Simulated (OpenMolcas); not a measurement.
# Si2H4F2 (SMILES F[SiH](F)[SiH3]), step by step

Wanted: the energy (HF/ANO-R0), then a single-point energy (CASSCF(2,2)/ANO-R1), then an energy scan (CASPT2(2,2)/ANO-R1), then the energy along one coordinate (SC-NEVPT2(2,2)/ANO-R1), then the energy along one coordinate (MC-PDFT[tPBE](2,2)/ANO-R1) of Si2H4F2. 

Program for the calculation: OpenMolcas 26.06.

## (1) Starting point

The species is Si2H4F2 (8 atoms), meant as a singlet with charge 0. As SMILES, `F[SiH](F)[SiH3]`. The coordinates come from a PBE0-D4/def2-TZVP relaxation.

Bond lengths: F1–Si2 1.593 Å, Si2–F3 1.593 Å, Si2–Si4 2.342 Å, Si2–H5 1.482 Å, Si4–H6 1.486 Å, Si4–H7 1.486 Å, Si4–H8 1.485 Å. Some angles: F1–Si2–F3 107.0°, F1–Si2–Si4 109.5°, F3–Si2–Si4 109.5°, F1–Si2–H5 107.3°, F3–Si2–H5 107.3°, Si4–Si2–H5 115.9°, Si2–Si4–H6 109.0°, Si2–Si4–H7 109.1°, Si2–Si4–H8 110.0°, H6–Si4–H7 109.2°.

## (2) A single-point energy at HF/ANO-R0 (sfX2C) (run 1)

File input.xyz:

```xyz
8

F      0.971900    -1.046400     1.729500
Si     1.061800    -0.320500     0.314000
F      1.618700    -1.392500    -0.725000
Si    -1.075200     0.372800    -0.346900
H      2.081000     0.748800     0.431800
H     -1.595200     1.352300     0.642900
H     -0.983200     1.025300    -1.679300
H     -1.987700    -0.796800    -0.422700
```

File step1.input:

```
>>> EXPORT MOLCAS_PRINT=2

&GATEWAY
 Coord=input.xyz
 Basis=ANO-R0
 Group=NoSym

&SEWARD

&SCF
 PrOrbitals=0

&LOCALISATION
 Occupied
 Freeze
 Pipek-Mezey

&LOCALISATION
 FileOrb=$Project.LocOrb
 Virtual
 Pipek-Mezey
```

The run is started by

```bash
$ export MOLCAS_MEM=1860
$ pymolcas step1.input > step1.log
```

Output:

```text
--- Start Module: gateway ---
[...]
--- Stop Module: gateway /rc=_RC_ALL_IS_WELL_ ---
[...]
      Basis functions           32
[...]
       Convergence after  10 Iterations
[...]
::    Total SCF energy                               -779.8089651337
[...]
      Total spin, S                                     0.0000000000
[...]
      Total electronic charge=   50.000000
      Total            charge=   -0.000000
[...]
      Dipole Moment (debye):
      Origin of the operator (angstrom)=    0.4729   -0.4340    0.1748
                   X=  6.1812E-01               Y= -6.6351E-01               Z=  2.5647E-01           Total=  9.4239E-01
      Quadrupole Moment (debye*angstrom):
[...]
--- Start Module: localisation ---
[...]
--- Stop Module: localisation /rc=_RC_ALL_IS_WELL_ ---
--- Start Module: localisation ---
[...]
--- Stop Module: localisation /rc=_RC_ALL_IS_WELL_ ---
[...]
```

Run time: 3 s. Hardware: 1 thread of Arm Neoverse V1, shared host; peak memory 0.38 GiB.

## (3) The energy at CASSCF(2,2)/ANO-R1 (sfX2C, RICD fitting) (run 2)

input.xyz is that of step 2.

File step2.input:

```
* F2H4Si2 CASSCF

&gateway
  coord=input.xyz
  basis=ANO-R0
  group=NoSym

&seward

&rasscf
  fileorb=$CurrDir/step1.LocOrb
  spin=1
  nactel=2 0 0
  inactive=24
  ras2=2
  orblisting=Nothing
>>> COPY $Project.RunFile RUNFIL1
>>> COPY $Project.RasOrb INPORB

&gateway
  coord=input.xyz
  basis=ANO-R1
  group=NoSym
  ricd

&seward
>>> COPY $Project.RunFile RUNFIL2

&expbas

&rasscf
  fileorb=$Project.ExpOrb
  spin=1
  nactel=2 0 0
  inactive=24
  ras2=2
  orblisting=Nothing
  orbappear=Compact
```

The run is started by

```bash
$ export MOLCAS_MEM=1860
$ pymolcas step2.input > step2.log
```

Output:

```text
--- Start Module: gateway ---
[...]
--- Stop Module: gateway /rc=_RC_ALL_IS_WELL_ ---
[...]
      Basis functions           32
[...]
      Number of active orbitals                  2
[...]
      Spin quantum number                      0.0
[...]
      Active orbitals                            2
[...]
      Number of CSFs                             3
[...]
      Number of root(s) required                 1
[...]
      Convergence after 13 iterations
[...]
      printout of CI-coefficients larger than  0.05 for root  1
      energy=    -779.816274
      conf/sym  11     Coeff  Weight
             1  20   0.99526 0.99054
             3  02  -0.09726 0.00946
      Natural orbitals and occupation numbers for root  1
      sym 1:   1.981080   0.018920
      ************************************************************************************************************************
      *                                                    Final results                                                     *
[...]
::    RASSCF root number  1 Total energy:   -779.81627412
[...]
      Basis functions           84
[...]
--- Start Module: expbas ---
[...]
--- Stop Module: expbas /rc=_RC_ALL_IS_WELL_ ---
--- Start Module: rasscf ---
[...]
      Convergence after 13 iterations
[...]
      Natural orbitals and occupation numbers for root  1
      sym 1:   1.984758   0.015242
      ************************************************************************************************************************
      *                                                    Final results                                                     *
[...]
::    RASSCF root number  1 Total energy:   -780.66693498
[...]
      Total electronic charge=   50.000000
      Total            charge=   -0.000000
[...]
      Dipole Moment (debye):
      Origin of the operator (angstrom)=    0.4729   -0.4340    0.1748
                   X= -8.5093E-01               Y=  1.8229E+00               Z= -4.8103E-01           Total=  2.0684E+00
      Quadrupole Moment (debye*angstrom):
[...]
--- Stop Module: rasscf /rc=_RC_ALL_IS_WELL_ ---
[...]
```

Run time: 11 s. Hardware: 1 thread of Arm Neoverse V1, shared host; peak memory 0.38 GiB.

## (4) An energy scan at CASPT2(2,2)/ANO-R1 (sfX2C, RICD fitting, ipea shift 0.25 Eh, pt2 variant SS) (run 3)

File step3.input:

```
* F2H4Si2 CASPT2
>>> COPY $CurrDir/step2.RasOrb $Project.RasOrb
>>> ForEach K in (1, 2, 3, 4, 5, 6, 7, 8, 9)

&GATEWAY
  COORD
  $CurrDir/point$K.xyz
  BASIS
  ANO-R1
  GROUP
  NoSym
  RICD

&SEWARD

&RASSCF
  FILEORB
  $Project.RasOrb
  SPIN
  1
  NACTEL
  2 0 0
  INACTIVE
  24
  RAS2
  2
  ORBLISTING
  Nothing
  ORBAPPEAR
  Compact

&CASPT2
  IMAGINARY
  0.2
  FROZEN
  12
>>> EndDo
```

The run is started by

```bash
$ export MOLCAS_MEM=1860
$ pymolcas step3.input > step3.log
```

Output:

```text
[...]
      Basis functions           84
[...]
      Number of active orbitals                  2
[...]
      Spin quantum number                      0.0
[...]
      Active orbitals                            2
[...]
      Number of CSFs                             3
[...]
      Number of root(s) required                 1
[...]
      Convergence after 16 iterations
[...]
      printout of CI-coefficients larger than  0.05 for root  1
      energy=    -780.644447
      conf/sym  11     Coeff  Weight
             1  20   0.99793 0.99586
             3  02  -0.06432 0.00414
      Natural orbitals and occupation numbers for root  1
      sym 1:   1.991725   0.008275
      ************************************************************************************************************************
      *                                                    Final results                                                     *
[...]
::    RASSCF root number  1 Total energy:   -780.64444727
[...]
      E2 (Variational):          -0.5682808886
[...]
::    CASPT2 Root  1     Total energy:   -781.21272815
[...]
      Convergence after 12 iterations
[...]
      Natural orbitals and occupation numbers for root  1
      sym 1:   1.984753   0.015247
      ************************************************************************************************************************
      *                                                    Final results                                                     *
[...]
      Convergence after 11 iterations
[...]
      Natural orbitals and occupation numbers for root  1
      sym 1:   1.588339   0.411661
      ************************************************************************************************************************
      *                                                    Final results                                                     *
[...]
      Convergence after 10 iterations
[...]
      Natural orbitals and occupation numbers for root  1
      sym 1:   1.288997   0.711003
      ************************************************************************************************************************
      *                                                    Final results                                                     *
[...]
      Convergence after  7 iterations
[...]
      Natural orbitals and occupation numbers for root  1
      sym 1:   1.089100   0.910900
      ************************************************************************************************************************
      *                                                    Final results                                                     *
[...]
::    RASSCF root number  1 Total energy:   -780.56141508
[...]
::    CASPT2 Root  1     Total energy:   -781.11613210
[...]
      Convergence after  5 iterations
[...]
      Natural orbitals and occupation numbers for root  1
      sym 1:   1.011293   0.988707
      ************************************************************************************************************************
      *                                                    Final results                                                     *
[...]
::    RASSCF root number  1 Total energy:   -780.56112161
[...]
      Dipole Moment (debye):
      Origin of the operator (angstrom)=    3.3950   -1.3820    1.0785
                   X= -3.0959E-01               Y=  1.7522E+00               Z= -3.2836E-01           Total=  1.8094E+00
      Quadrupole Moment (debye*angstrom):
[...]
      E2 (Variational):          -0.5544448238
      Total energy:            -781.1155664320
[...]
      Reference weight:           0.86781
[...]
::    CASPT2 Root  1     Total energy:   -781.11556643
[...]
```

Run time: 67 s. Hardware: 1 thread of Arm Neoverse V1, shared host; peak memory 0.086 GiB.

The scan, from its lowest point:

```
Si4–Si2 (Å)  energy (kJ/mol)
      2.108             51.0
      2.342              0.0
      2.576             15.2
      2.927             83.3
      3.396            181.1
      3.981            260.4
      4.684            295.9
      5.620            304.6
      7.026            306.1
```

## (5) The energy along one coordinate at SC-NEVPT2(2,2)/ANO-R1 (sfX2C, RICD fitting, pt2 variant SC-NEVPT2) (run 4)

File step4.inp:

```
* F2H4Si2 NEVPT2
>>> EXPORT MOLCAS_PRINT=2
>>> COPY $CurrDir/step2.RasOrb $Project.RasOrb
>>> ForEach K in (1, 2, 3, 4, 5, 6, 7, 8, 9)
&GATEWAY
COORD
$CurrDir/point$K.xyz
BASIS
ANO-R1
GROUP
NoSym
RICD
&SEWARD
&RASSCF
FILEORB
$Project.RasOrb
SPIN
1
NACTEL
2 0 0
INACTIVE
24
RAS2
2
ORBLISTING
Nothing
ORBAPPEAR
Compact
&CASPT2
SC-NEVPT2
FROZEN
12
>>> EndDo
```

The run is started by

```bash
$ export MOLCAS_MEM=1860
$ pymolcas step4.inp > step4.log
```

Output:

```text
--- Start Module: gateway ---
[...]
--- Stop Module: gateway /rc=_RC_ALL_IS_WELL_ ---
[...]
      Basis functions           84
[...]
      Number of active orbitals                  2
[...]
      Spin quantum number                      0.0
[...]
      Active orbitals                            2
[...]
      Number of CSFs                             3
[...]
      Number of root(s) required                 1
[...]
      Convergence after 16 iterations
[...]
      printout of CI-coefficients larger than  0.05 for root  1
      energy=    -780.644447
      conf/sym  11     Coeff  Weight
             1  20   0.99793 0.99586
             3  02  -0.06432 0.00414
      Natural orbitals and occupation numbers for root  1
      sym 1:   1.991725   0.008275
      ************************************************************************************************************************
      *                                                    Final results                                                     *
[...]
::    RASSCF root number  1 Total energy:   -780.64444727
[...]
      E2 (Variational):          -0.5625902951
[...]
::    SC-NEVPT2 Root  1     Total energy:   -781.20702193
[...]
      Convergence after 12 iterations
[...]
      Natural orbitals and occupation numbers for root  1
      sym 1:   1.984753   0.015247
      ************************************************************************************************************************
      *                                                    Final results                                                     *
[...]
      Convergence after 11 iterations
[...]
      Natural orbitals and occupation numbers for root  1
      sym 1:   1.588339   0.411661
      ************************************************************************************************************************
      *                                                    Final results                                                     *
[...]
      Convergence after 10 iterations
[...]
      Natural orbitals and occupation numbers for root  1
      sym 1:   1.288997   0.711003
      ************************************************************************************************************************
      *                                                    Final results                                                     *
[...]
      Convergence after  7 iterations
[...]
      Natural orbitals and occupation numbers for root  1
      sym 1:   1.089100   0.910900
      ************************************************************************************************************************
      *                                                    Final results                                                     *
[...]
::    RASSCF root number  1 Total energy:   -780.56141508
[...]
::    SC-NEVPT2 Root  1     Total energy:   -781.11390159
[...]
--- Start Module: rasscf ---
[...]
      Convergence after  5 iterations
[...]
      Natural orbitals and occupation numbers for root  1
      sym 1:   1.011293   0.988707
      ************************************************************************************************************************
      *                                                    Final results                                                     *
[...]
::    RASSCF root number  1 Total energy:   -780.56112161
[...]
      Total electronic charge=   50.000000
      Total            charge=   -0.000000
[...]
--- Stop Module: rasscf /rc=_RC_ALL_IS_WELL_ ---
[...]
      E2 (Variational):          -0.5523618831
      Total energy:            -781.1134834913
[...]
      Reference weight:           0.86763
[...]
::    SC-NEVPT2 Root  1     Total energy:   -781.11348349
[...]
```

It took 65 s on 1 thread of Arm Neoverse V1, shared host; peak memory 0.086 GiB.

The scan, from its lowest point:

```
Si4–Si2 (Å)  energy (kJ/mol)
      2.108             53.1
      2.342              0.0
      2.576             13.2
      2.927             79.3
      3.396            176.1
      3.981            255.0
      4.684            289.2
      5.620            297.6
      7.026            298.7
```

## (6) An energy scan at MC-PDFT[tPBE](2,2)/ANO-R1 (sfX2C, RICD fitting) (run 5)

File step5.input:

```
>>> EXPORT MOLCAS_PRINT=2
>>> COPY $CurrDir/step2.RasOrb $Project.RasOrb
>>> ForEach K in (1, 2, 3, 4, 5, 6, 7, 8, 9)

&GATEWAY
  Coord=$CurrDir/point$K.xyz
  Basis=ANO-R1
  Group=NoSym
  RICD

&SEWARD

&RASSCF
  FileOrb=$Project.RasOrb
  Spin=1
  Nactel=2 0 0
  Inactive=24
  Ras2=2
  OrbListing=Nothing
  OrbAppear=Compact

&MCPDFT
  KSDFT=T:PBE
>>> EndDo
```

The run is started by

```bash
$ export MOLCAS_MEM=1860
$ pymolcas step5.input > step5.log
```

Output:

```text
--- Start Module: gateway ---
[...]
--- Stop Module: gateway /rc=_RC_ALL_IS_WELL_ ---
[...]
      Basis functions           84
[...]
      Number of active orbitals                  2
[...]
      Spin quantum number                      0.0
[...]
      Active orbitals                            2
[...]
      Number of CSFs                             3
[...]
      Number of root(s) required                 1
[...]
      Convergence after 16 iterations
[...]
      printout of CI-coefficients larger than  0.05 for root  1
      energy=    -780.644447
      conf/sym  11     Coeff  Weight
             1  20   0.99793 0.99586
             3  02  -0.06432 0.00414
      Natural orbitals and occupation numbers for root  1
      sym 1:   1.991725   0.008275
      ************************************************************************************************************************
      *                                                    Final results                                                     *
[...]
::    RASSCF root number  1 Total energy:   -780.64444727
[...]
::    MCPDFT root number  1 Total energy:   -782.11170706
[...]
      Convergence after 12 iterations
[...]
      Natural orbitals and occupation numbers for root  1
      sym 1:   1.984753   0.015247
      ************************************************************************************************************************
      *                                                    Final results                                                     *
[...]
      Convergence after 11 iterations
[...]
      Natural orbitals and occupation numbers for root  1
      sym 1:   1.588339   0.411661
      ************************************************************************************************************************
      *                                                    Final results                                                     *
[...]
      Convergence after 10 iterations
[...]
      Natural orbitals and occupation numbers for root  1
      sym 1:   1.288997   0.711003
      ************************************************************************************************************************
      *                                                    Final results                                                     *
[...]
      Convergence after  7 iterations
[...]
      Natural orbitals and occupation numbers for root  1
      sym 1:   1.089100   0.910900
      ************************************************************************************************************************
      *                                                    Final results                                                     *
[...]
::    RASSCF root number  1 Total energy:   -780.56141508
[...]
::    MCPDFT root number  1 Total energy:   -781.99957948
[...]
      Convergence after  5 iterations
[...]
      Natural orbitals and occupation numbers for root  1
      sym 1:   1.011293   0.988707
      ************************************************************************************************************************
      *                                                    Final results                                                     *
[...]
::    RASSCF root number  1 Total energy:   -780.56112161
[...]
      Total electronic charge=   50.000000
      Total            charge=   -0.000000
[...]
      Dipole Moment (debye):
      Origin of the operator (angstrom)=    3.3950   -1.3820    1.0785
                   X= -3.0959E-01               Y=  1.7522E+00               Z= -3.2836E-01           Total=  1.8094E+00
      Quadrupole Moment (debye*angstrom):
[...]
::    MCPDFT root number  1 Total energy:   -781.99940928
[...]
```

Wall time 72 s (1 thread of Arm Neoverse V1, shared host); peak memory 0.086 GiB.

The scan, from its lowest point:

```
Si4–Si2 (Å)  energy (kJ/mol)
      2.108             42.7
      2.342              0.0
      2.576             18.7
      2.927             89.5
      3.396            194.1
      3.981            286.1
      4.684            328.3
      5.620            337.1
      7.026            337.5
```

## (7) Results

| quantity | value |
| --- | --- |
| run 1, HF/ANO-R0: total energy | -779.80897 Eh |
| run 1, HF/ANO-R0: dipole moment | 0.94 D |
| run 1, HF/ANO-R0: HOMO energy | -11.90 eV |
| run 1, HF/ANO-R0: LUMO energy | 2.41 eV |
| run 1, HF/ANO-R0: HOMO–LUMO gap | 14.30 eV |
| run 2, CASSCF(2,2)/ANO-R1: total energy | -780.66693 Eh |
| run 2, CASSCF(2,2)/ANO-R1: dipole moment (CASSCF density) | 2.07 D |
| run 3, CASPT2(2,2)/ANO-R1: lowest energy of the scan | -781.23216 Eh |
| run 4, SC-NEVPT2(2,2)/ANO-R1: lowest energy of the scan | -781.22725 Eh |
| run 5, MC-PDFT[tPBE](2,2)/ANO-R1: lowest energy of the scan | -782.12796 Eh |

In words: Mulliken charges (run 1, HF/ANO-R0) run from -0.33 on F1 to +0.96 on Si2.
